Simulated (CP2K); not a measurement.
# BSbNH4IO (SMILES [NH2][Sb]([I])[BH]O) at PM3

What is the energy change on altering one bond length of BSbNH4IO at PM3? 

The results are computed with CP2K 2026.2.

4 further runs of the same task are left out: 2 that didn't finish, 2 set aside as unsound or not needed.

## 1. The system as given

BSbNH4IO: 9 atoms, total charge 0, spin state singlet. As SMILES, `[NH2][Sb]([I])[BH]O`. The shape comes from a force field and isn't a relaxed structure. This is one conformer, not always the lowest.

Bond lengths: N1–Sb2 2.035 Å, Sb2–I3 2.757 Å, Sb2–B4 2.287 Å, B4–O5 1.434 Å, N1–H6 1.101 Å, N1–H7 1.068 Å, B4–H8 1.165 Å, O5–H9 0.945 Å. Angles: N1–Sb2–I3 92.1°, N1–Sb2–B4 92.1°, I3–Sb2–B4 91.0°, Sb2–B4–O5 119.7°, Sb2–N1–H6 108.6°, Sb2–N1–H7 109.9°, Sb2–B4–H8 118.6°, O5–B4–H8 121.5°, B4–O5–H9 106.7°, H6–N1–H7 102.5°.

## 2. Energy and forces at PM3

The input, job.inp:

```
&GLOBAL
 PROJECT job
 RUN_TYPE ENERGY_FORCE
 PRINT_LEVEL MEDIUM
&END GLOBAL
&FORCE_EVAL
 METHOD QS
 &DFT
  CHARGE 0
  MULTIPLICITY 1
  &QS
   METHOD PM3
   EPS_DEFAULT 1.0E-10
   &SE
    &COULOMB
     CUTOFF [angstrom] 50
     RC_RANGE [angstrom] 0
    &END COULOMB
    &EXCHANGE
     CUTOFF [angstrom] 50
     RC_RANGE [angstrom] 0
    &END EXCHANGE
   &END SE
  &END QS
  &POISSON
   PERIODIC NONE
   POISSON_SOLVER ANALYTIC
  &END POISSON
  &SCF
   SCF_GUESS ATOMIC
   EPS_SCF 1.0E-07
   MAX_SCF 150
   &DIAGONALIZATION
    ALGORITHM STANDARD
   &END DIAGONALIZATION
   &MIXING
    METHOD DIRECT_P_MIXING
    ALPHA 0.4
   &END MIXING
  &END SCF
  &PRINT
   &MOMENTS
    PERIODIC F
    REFERENCE COM
    MAX_MOMENT 1
   &END MOMENTS
   &MO ON
    ENERGIES T
    OCCUPATION_NUMBERS T
    NDIGITS 6
    &EACH
     QS_SCF 0
    &END EACH
    ADD_LAST NUMERIC
   &END MO
   &HIRSHFELD OFF
   &END HIRSHFELD
  &END PRINT
 &END DFT
 &SUBSYS
  &CELL
   ABC [angstrom] 13.8 13.9 13.9
   PERIODIC NONE
  &END CELL
  &COORD
   N     -1.635500     0.433500     0.070500
   Sb    -0.477800    -0.617500     1.372700
   I      0.977400     1.624600     2.048400
   B      1.027200    -1.152000    -0.263800
   O      1.436800    -0.151200    -1.206000
   H     -2.345100     1.046300     0.648100
   H     -1.044800     1.171000    -0.426300
   H      1.364500    -2.261600    -0.370300
   H      0.785700    -0.139500    -1.890500
  &END COORD
  &TOPOLOGY
   &CENTER_COORDINATES
   &END CENTER_COORDINATES
  &END TOPOLOGY
 &END SUBSYS
 &PRINT
  &FORCES ON
  &END FORCES
 &END PRINT
&END FORCE_EVAL
```

Command:

```sh
$ OMP_NUM_THREADS=1 cp2k.psmp -i job.inp -o job.out
```

Standard output:

```text
CP2K| version string:                                       CP2K version 2026.2
[...]
 GLOBAL| Method name                                                        CP2K
[...]
 GLOBAL| Run type                                                   ENERGY_FORCE
[...]
                             - Atoms:                                          9
[...]
                             - Spherical basis functions:                     24
[...]
 Number of electrons:                                                         30
[...]
     1 P_Mix/Diag. 0.40E+00    0.0     0.72849084       -31.9444066983 -3.19E+01
[...]
    37 DIIS/Diag.  0.15E-06    0.0     0.00000010       -37.3571599772 -9.95E-14
  *** SCF run converged in    37 steps ***
  Core-core repulsion energy [eV]:                           1798.09856326269187
  Core Hamiltonian energy [eV]:                             -1640.74289853534151
  Two-electron integral energy [eV]:                        -2347.79136931360790
  Electronic energy [eV]:                                   -2814.63858319214569
  Total energy [eV]:                                        -1016.54001992945371
  Atomic reference energy [eV]:                              1014.86540680092560
  Heat of formation [kcal/mol]:                               -38.61749921000647
[...]
 SE_DIPOLE| Moment [Debye]          2.25687440       4.27740160       3.38484166
 SE_DIPOLE| Derivative [a.u.]       0.00000000       0.00000000       0.00000000
 ENERGY| Total FORCE_EVAL ( QS ) energy [hartree]            -37.357159977166361
 FORCES| Atomic forces [hartree/bohr]
 FORCES|   Atom     x               y               z               |f|
 FORCES|      1 -1.59312422E-02  7.92300157E-02  1.45478944E-02   8.21148044E-02
 FORCES|      2  2.31335984E-02  1.03356501E-02 -2.61495511E-03   2.54720833E-02
 FORCES|      3 -8.50494576E-03 -1.34872830E-02  2.14333395E-03   1.60883432E-02
 FORCES|      4  2.76450442E-03  4.13384418E-02 -2.52524173E-02   4.85200354E-02
 FORCES|      5 -1.20650904E-02 -2.80893990E-02  2.62194247E-02   4.02745450E-02
 FORCES|      6  3.57217700E-02 -3.91867140E-02 -3.56164341E-02   6.38762380E-02
 FORCES|      7 -2.66956658E-02 -3.58976292E-02  1.69067234E-02   4.78240070E-02
 FORCES|      8  2.17758040E-03 -1.33189682E-02  3.22719279E-03   1.38762944E-02
 FORCES|      9 -6.00509171E-04 -9.24114260E-04  4.39237340E-04   1.18639280E-03
 FORCES| Sum     3.05311332E-16 -3.81639165E-16 -7.97972799E-17
 FORCES| Total atomic force                                       4.95208105E-16
[...]
```

Run time: 1.5 s. Hardware: 1 thread of Intel Xeon Platinum 8259CL at 2.50GHz (Skylake/Cascade Lake), shared host; peak memory 0.18 GiB.

## 3. The distorted shape at the same level

The input, gas.inp:

```
&GLOBAL
   PROJECT_NAME gas
   RUN_TYPE ENERGY_FORCE
   PRINT_LEVEL MEDIUM
&END
&FORCE_EVAL
   METHOD QUICKSTEP
   &DFT
      &QS
         METHOD PM3
         EPS_DEFAULT 1.0E-10
         &SE
            &COULOMB
               CUTOFF [angstrom] 50
               RC_RANGE [angstrom] 0
            &END
            &EXCHANGE
               CUTOFF [angstrom] 50
               RC_RANGE [angstrom] 0
            &END
         &END
      &END
      &POISSON
         PERIODIC NONE
         POISSON_SOLVER ANALYTIC
      &END
      &SCF
         SCF_GUESS ATOMIC
         EPS_SCF 1.0E-07
         MAX_SCF 150
         &DIAGONALIZATION
            ALGORITHM STANDARD
         &END
         &MIXING
            METHOD DIRECT_P_MIXING
            ALPHA 0.4
         &END
      &END
      &PRINT
         &MOMENTS
            PERIODIC F
            REFERENCE COM
            MAX_MOMENT 1
         &END
         &MO ON
            ENERGIES T
            OCCUPATION_NUMBERS T
            NDIGITS 6
            &EACH
               QS_SCF 0
            &END
            ADD_LAST NUMERIC
         &END
         &HIRSHFELD OFF
         &END
      &END
   &END
   &SUBSYS
      &CELL
         ABC 13.7 13.9 13.9
         PERIODIC NONE
      &END
      &COORD
         N     -1.706457     0.494777     0.128257
         Sb    -0.548757    -0.556223     1.430457
         I      0.906443     1.685877     2.106157
         B      0.956243    -1.090723    -0.206043
         O      1.365843    -0.089923    -1.148243
         H     -2.345100     1.046300     0.648100
         H     -1.115757     1.232277    -0.368543
         H      1.293543    -2.200323    -0.312543
         H      0.714743    -0.078223    -1.832743
      &END
      &TOPOLOGY
         &CENTER_COORDINATES
         &END
      &END
   &END
   &PRINT
      &FORCES ON
      &END
   &END
&END
```

Command:

```sh
$ OMP_NUM_THREADS=1 cp2k.psmp gas.inp > gas.out
```

Standard output:

```text
CP2K| version string:                                       CP2K version 2026.2
[...]
 GLOBAL| Method name                                                        CP2K
[...]
 GLOBAL| Run type                                                   ENERGY_FORCE
[...]
                             - Atoms:                                          9
[...]
                             - Spherical basis functions:                     24
[...]
 Number of electrons:                                                         30
[...]
     1 P_Mix/Diag. 0.40E+00    0.0     0.72837933       -31.9005271681 -3.19E+01
[...]
    82 DIIS/Diag.  0.63E-07    0.0     0.00000010       -37.3640209531 -3.55E-14
  *** SCF run converged in    82 steps ***
  Core-core repulsion energy [eV]:                           1803.57423572136554
  Core Hamiltonian energy [eV]:                             -1641.23101080248648
  Two-electron integral energy [eV]:                        -2358.13988299659377
  Electronic energy [eV]:                                   -2820.30095230078314
  Total energy [eV]:                                        -1016.72671657941783
  Atomic reference energy [eV]:                              1014.86540680092560
  Heat of formation [kcal/mol]:                               -42.92282657766946
[...]
 SE_DIPOLE| Moment [Debye]          2.22998305       4.29008158       3.44131488
 SE_DIPOLE| Derivative [a.u.]       0.00000000       0.00000000       0.00000000
 ENERGY| Total FORCE_EVAL ( QS ) energy [hartree]            -37.364020953107421
 FORCES| Atomic forces [hartree/bohr]
 FORCES|   Atom     x               y               z               |f|
 FORCES|      1  2.45799046E-02  4.56732109E-02 -1.82744305E-02   5.49924424E-02
 FORCES|      2  2.48429062E-02  8.88734284E-03 -1.78089641E-03   2.64447810E-02
 FORCES|      3 -8.46644508E-03 -1.34819385E-02  2.17374927E-03   1.60676241E-02
 FORCES|      4  2.88303273E-03  4.13449391E-02 -2.52838938E-02   4.85488532E-02
 FORCES|      5 -1.21019923E-02 -2.81416394E-02  2.62679375E-02   4.03536198E-02
 FORCES|      6 -1.16318963E-02 -4.50954608E-03  3.97657122E-04   1.24817927E-02
 FORCES|      7 -2.16826290E-02 -3.55328963E-02  1.28544309E-02   4.35655772E-02
 FORCES|      8  2.17288781E-03 -1.33308372E-02  3.21630950E-03   1.38844269E-02
 FORCES|      9 -5.95768703E-04 -9.08635287E-04  4.29136365E-04   1.16821079E-03
 FORCES| Sum     2.35922393E-16  2.30718222E-16  8.32667268E-17
 FORCES| Total atomic force                                       3.40328696E-16
[...]
```

Run time: 1.6 s. Hardware: 1 thread of Intel Xeon Platinum 8259CL at 2.50GHz (Skylake/Cascade Lake), shared host; peak memory 0.18 GiB.

## 4. Results

Level: PM3.

| quantity | value |
| --- | --- |
| first shape: total energy | -37.35716 Eh |
| first shape: dipole moment | 5.90 D |
| first shape: HOMO energy | -9.71 eV |
| first shape: heat of formation at this unrelaxed shape | -38.6 kcal/mol |
| first shape: largest force on an atom | 4.223 eV/Å |
| distorted shape: total energy | -37.36402 Eh |
| distorted shape: dipole moment | 5.93 D |
| distorted shape: HOMO energy | -9.72 eV |
| distorted shape: heat of formation at this unrelaxed shape | -42.9 kcal/mol |
| distorted shape: largest force on an atom | 2.828 eV/Å |
| energy change with the N1–H6 bond shortened from 1.101 to 0.991 Å | -0.187 eV |

With the N1–H6 bond shortened from 1.101 to 0.991 Å the energy falls by 0.19 eV (18.0 kJ/mol). The first shape isn't relaxed at this level, so the change isn't measured from a minimum. The largest force (first shape) is 4.22 eV/Å: the shape isn't a stationary point for this species at this level.
